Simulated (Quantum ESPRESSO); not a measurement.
**ZrB: single point with PBEsol**

The system is ZrB.

```
Zr B
1.0
     0.00000    2.32500    2.32500
     2.32500    0.00000    2.32500
     2.32500    2.32500    0.00000
Zr B
1 1
Direct
  0.00000 0.00000 0.00000
  0.50000 0.50000 0.50000
```

```yaml
Program: Quantum ESPRESSO 7.5
Task: single point
Functional: PBEsol
Potentials_or_basis: PseudoDojo 0.4.1 SR PBEsol standard
Cutoff: 1034 eV
Density_cutoff: 4136 eV
k_mesh: 12 × 12 × 12
Occupations: fermi-dirac, width 0.05 eV
Spin: no spin polarisation
k_mesh_of_the_self-consistent_run: 12 × 12 × 12
```

The band gap on the k mesh, mean-field level is none (metal or under the smearing width).

Levels at points of the mesh, in eV from the Fermi level:
```tsv
k point	band 6	band 7	band 8	band 9	band 10	band 11
(0.00, 0.00, 0.00)	1.87	1.87	1.87	3.68	3.68	3.86
(0.00, 0.00, -0.50)	-3.56	-1.43	-1.43	5.74	5.74	7.35
(0.00, -0.50, -0.50)	-1.18	-0.30	2.57	2.57	5.47	6.91
```

Run time: 39 s on 1 thread of Intel(R) Xeon(R) Platinum 8488C (Sapphire Rapids), with other jobs on the host, peak memory 0.07 GiB.
